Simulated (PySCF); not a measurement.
# C3H4OSi (SMILES O=C1C=C[SiH2]1) at MP2/aug-pc-1

What is the vertical ionisation energy of C3H4OSi at MP2/aug-pc-1? The job is set up through a Python script.

The calculation is run with PySCF 2.14.0.

**1. The structure to begin with**

C3H4OSi has 9 atoms, charge 0, and is taken as a singlet. SMILES: `O=C1C=C[SiH2]1`. The shape is that of a GFN2-xTB optimisation.

Bond lengths: O1–C2 1.204 Å, C2–C3 1.479 Å, C3–C4 1.345 Å, C2–Si5 1.952 Å, C4–Si5 1.903 Å, C3–H6 1.079 Å, C4–H7 1.079 Å, Si5–H8 1.459 Å, Si5–H9 1.459 Å. Some angles: O1–C2–C3 130.7°, O1–C2–Si5 138.8°, C3–C2–Si5 90.5°, C2–C3–C4 102.8°, C3–C4–Si5 96.9°, C2–Si5–C4 69.9°, C2–C3–H6 127.2°, C4–C3–H6 130.0°, C3–C4–H7 125.8°, Si5–C4–H7 137.3°.

**2. The energy at MP2/aug-pc-1**

Input file mol.xyz:

```xyz
9

O      1.689500    -0.761350     1.505080
C      0.863970    -0.365940     0.722240
C      1.018560     0.297940    -0.590340
C     -0.254720     0.495500    -0.975980
Si    -1.079130    -0.280710     0.554080
H      1.941720     0.549450    -1.089640
H     -0.569890     0.962890    -1.895600
H     -1.805750     0.630600     1.432020
H     -1.804260    -1.528380     0.338150
```

Input file job.py:

```python
from pyscf import gto, mp

molecule = gto.Mole()
molecule.atom = 'mol.xyz'
molecule.spin = 0
molecule.verbose = 3
molecule.charge = 0
molecule.basis = 'aug-pc-1'
molecule.max_memory = 1860
molecule.build()

hf = molecule.RHF()
hf.conv_tol = 1e-10
hf.kernel()
if not hf.converged:
    hf = hf.newton().run(hf.mo_coeff, hf.mo_occ)

pt = mp.MP2(hf, frozen=9).run()
energy = pt.e_tot
print('E(%s) = %.9f' % ('MP2', energy))
```

On the command line:

```sh
$ OMP_NUM_THREADS=1 python job.py
```

The program printed:

```text
converged SCF energy = -479.623663498331
E(RMP2) = -480.298430895091  E_corr = -0.674767396760302
E(SCS-RMP2) = -480.286390483602  E_corr = -0.662726985270924
E(MP2) = -480.298430895
```

Wall time 6.9 s (1 thread of Intel Xeon 6975P-C (Granite Rapids), shared host); peak memory 0.84 GiB.

**3. The doublet cation, same level**

Input file job.py:

```python
from pyscf import gto, mp

system = gto.M(
    atom='''
O      3.192692    -1.438743     2.844189
C      1.632667    -0.691526     1.364836
C      1.924799     0.563025    -1.115581
C     -0.481351     0.936359    -1.844335
Si    -2.039260    -0.530465     1.047059
H      3.669319     1.038310    -2.059121
H     -1.076936     1.819598    -3.582165
H     -3.412373     1.191661     2.706126
H     -3.409557    -2.888220     0.639011
''',
    charge=1,
    unit='bohr',
    max_memory=1860,
    verbose=4,
    basis='aug-pc-1',
    spin=1,
)

hf = system.UHF()
hf.conv_tol = 1e-10
hf.kernel()
if not hf.converged:
    hf = hf.newton().run(hf.mo_coeff, hf.mo_occ)

pt = mp.MP2(hf, frozen=9).run()
etot = pt.e_tot
print(f'total energy: {etot:.8f} hartree')
```

On the command line:

```sh
$ OMP_NUM_THREADS=1 python job.py
```

The program printed:

```text
PySCF version 2.14.0

[INPUT] num. atoms = 9
[INPUT] num. electrons = 43
[INPUT] charge = 1
[INPUT] spin (= nelec alpha-beta = 2S) = 1
[INPUT] symmetry False subgroup None
[INPUT] Mole.unit = bohr
[INPUT] Symbol           X                Y                Z      unit          X                Y                Z       unit  Magmom
[INPUT]  1 O      1.689499847887  -0.761350007971   1.505080002349 AA    3.192692000000  -1.438743000000   2.844189000000 Bohr   0.0
[INPUT]  2 C      0.863970169421  -0.365939799959   0.722240107843 AA    1.632667000000  -0.691526000000   1.364836000000 Bohr   0.0
[INPUT]  3 C      1.018559766402   0.297939999178  -0.590340042135 AA    1.924799000000   0.563025000000  -1.115581000000 Bohr   0.0
[INPUT]  4 C     -0.254719979654   0.495499844040  -0.975980051302 AA   -0.481351000000   0.936359000000  -1.844335000000 Bohr   0.0
[INPUT]  5 Si    -1.079129919141  -0.280709989191   0.554079761289 AA   -2.039260000000  -0.530465000000   1.047059000000 Bohr   0.0
[INPUT]  6 H      1.941719994396   0.549449989870  -1.089639907727 AA    3.669319000000   1.038310000000  -2.059121000000 Bohr   0.0
[INPUT]  7 H     -0.569889988819   0.962889794636  -1.895600083755 AA   -1.076936000000   1.819598000000  -3.582165000000 Bohr   0.0
[INPUT]  8 H     -1.805750026759   0.630599844342   1.432020209078 AA   -3.412373000000   1.191661000000   2.706126000000 Bohr   0.0
[INPUT]  9 H     -1.804259863733  -1.528380204123   0.338150058727 AA   -3.409557000000  -2.888220000000   0.639011000000 Bohr   0.0

nuclear repulsion = 196.67870911068
number of shells = 23
number of NR pGTOs = 225
number of NR cGTOs = 155
basis = aug-pc-1
ecp = {}

******** <class 'pyscf.scf.uhf.UHF'> ********
method = UHF
initial guess = minao
damping factor = 0
level_shift factor = 0
DIIS = <class 'pyscf.scf.diis.CDIIS'>
diis_start_cycle = 1
diis_space = 8
diis_damp = 0
SCF conv_tol = 1e-10
SCF conv_tol_grad = None
SCF max_cycles = 50
direct_scf = True
direct_scf_tol = 1e-13
number electrons alpha = 22  beta = 21
Set gradient conv threshold to 1e-05
init E= -480.546528984672
[... the frontier-level lines of each cycle are left out ...]

cycle= 1 E= -479.092771485287  delta_E= 1.45  |g|= 0.575  |ddm|= 3.15
cycle= 2 E= -479.192272052833  delta_E= -0.0995  |g|= 0.555  |ddm|= 1.56
cycle= 3 E= -479.31119140508  delta_E= -0.119  |g|= 0.0864  |ddm|= 0.841
cycle= 4 E= -479.32156540845  delta_E= -0.0104  |g|= 0.0574  |ddm|= 0.367
cycle= 5 E= -479.327710254545  delta_E= -0.00614  |g|= 0.0411  |ddm|= 0.192
cycle= 6 E= -479.334009884922  delta_E= -0.0063  |g|= 0.0274  |ddm|= 0.238
cycle= 7 E= -479.337327154209  delta_E= -0.00332  |g|= 0.0115  |ddm|= 0.23
cycle= 8 E= -479.337698431213  delta_E= -0.000371  |g|= 0.00464  |ddm|= 0.0707
cycle= 9 E= -479.337774231276  delta_E= -7.58e-05  |g|= 0.00265  |ddm|= 0.0351
cycle= 10 E= -479.337802208305  delta_E= -2.8e-05  |g|= 0.00208  |ddm|= 0.0175
cycle= 11 E= -479.337822835816  delta_E= -2.06e-05  |g|= 0.0018  |ddm|= 0.0129
cycle= 12 E= -479.337847117285  delta_E= -2.43e-05  |g|= 0.00138  |ddm|= 0.0169
cycle= 13 E= -479.337866334932  delta_E= -1.92e-05  |g|= 0.00109  |ddm|= 0.0185
cycle= 14 E= -479.337880575578  delta_E= -1.42e-05  |g|= 0.00072  |ddm|= 0.0198
cycle= 15 E= -479.337887437462  delta_E= -6.86e-06  |g|= 0.000385  |ddm|= 0.0169
cycle= 16 E= -479.337888912331  delta_E= -1.47e-06  |g|= 0.000162  |ddm|= 0.00845
cycle= 17 E= -479.337889082759  delta_E= -1.7e-07  |g|= 6.22e-05  |ddm|= 0.00278
cycle= 18 E= -479.337889098211  delta_E= -1.55e-08  |g|= 3.23e-05  |ddm|= 0.000783
cycle= 19 E= -479.337889100148  delta_E= -1.94e-09  |g|= 1.57e-05  |ddm|= 0.000151
cycle= 20 E= -479.33788910101  delta_E= -8.62e-10  |g|= 6.39e-06  |ddm|= 0.000136
cycle= 21 E= -479.337889101171  delta_E= -1.61e-10  |g|= 3.36e-06  |ddm|= 4.67e-05
cycle= 22 E= -479.337889101195  delta_E= -2.43e-11  |g|= 1.93e-06  |ddm|= 1.63e-05
Extra cycle  E= -479.3378891012  delta_E= -5e-12  |g|= 1.45e-06  |ddm|= 5.68e-06
converged SCF energy = -479.3378891012  <S^2> = 0.8062463  2S+1 = 2.0554769

******** <class 'pyscf.mp.ump2.UMP2'> ********
nocc = (np.int64(13), np.int64(12)), nmo = (146, 146)
frozen orbitals 9
E(UMP2) = -479.953762356814  E_corr = -0.61587325561399
E(SCS-UMP2) = -479.944392561056  E_corr = -0.606503459855148
E_corr(same-spin) = -0.152935900248046
E_corr(oppo-spin) = -0.462937355365944
total energy: -479.95376236 hartree
```

It took 29 s on 1 thread of Intel Xeon 6975P-C (Granite Rapids), shared host; peak memory 1.2 GiB.

**4. Summary of results**

Level: MP2/aug-pc-1, 9 core orbitals frozen.

| quantity | value |
| --- | --- |
| singlet C3H4OSi: total energy | -480.29843 Eh |
| singlet C3H4OSi: dipole moment (Hartree–Fock density) | 3.90 D |
| singlet C3H4OSi: HOMO energy (Hartree–Fock orbitals) | -10.22 eV |
| singlet C3H4OSi: LUMO energy (Hartree–Fock orbitals) | 0.62 eV |
| singlet C3H4OSi: HOMO–LUMO gap (Hartree–Fock orbitals) | 10.84 eV |
| singlet C3H4OSi: correlation energy (9 core orbitals frozen) | -674.8 mEh |
| doublet cation: total energy | -479.95376 Eh |
| doublet cation: HOMO energy (Hartree–Fock orbitals) (highest over α and β) | -16.83 eV |
| doublet cation: LUMO energy (Hartree–Fock orbitals) (lowest over α and β) | -5.35 eV |
| doublet cation: correlation energy (9 core orbitals frozen) | -615.9 mEh |
| doublet cation: ⟨S²⟩ of the reference determinant | 0.806 |
| vertical ionisation energy (to the doublet cation) | 9.379 eV |

Removing an electron at fixed nuclei costs 9.38 eV (216 kcal/mol). Mulliken charges (singlet C3H4OSi) of the mean-field density run from -1.22 on O1 to +1.60 on Si5; in a basis this large or diffuse they mean little. Mulliken charges (doublet cation) of the mean-field density run from -0.75 on O1 to +1.66 on Si5; in a basis this large or diffuse they mean little.
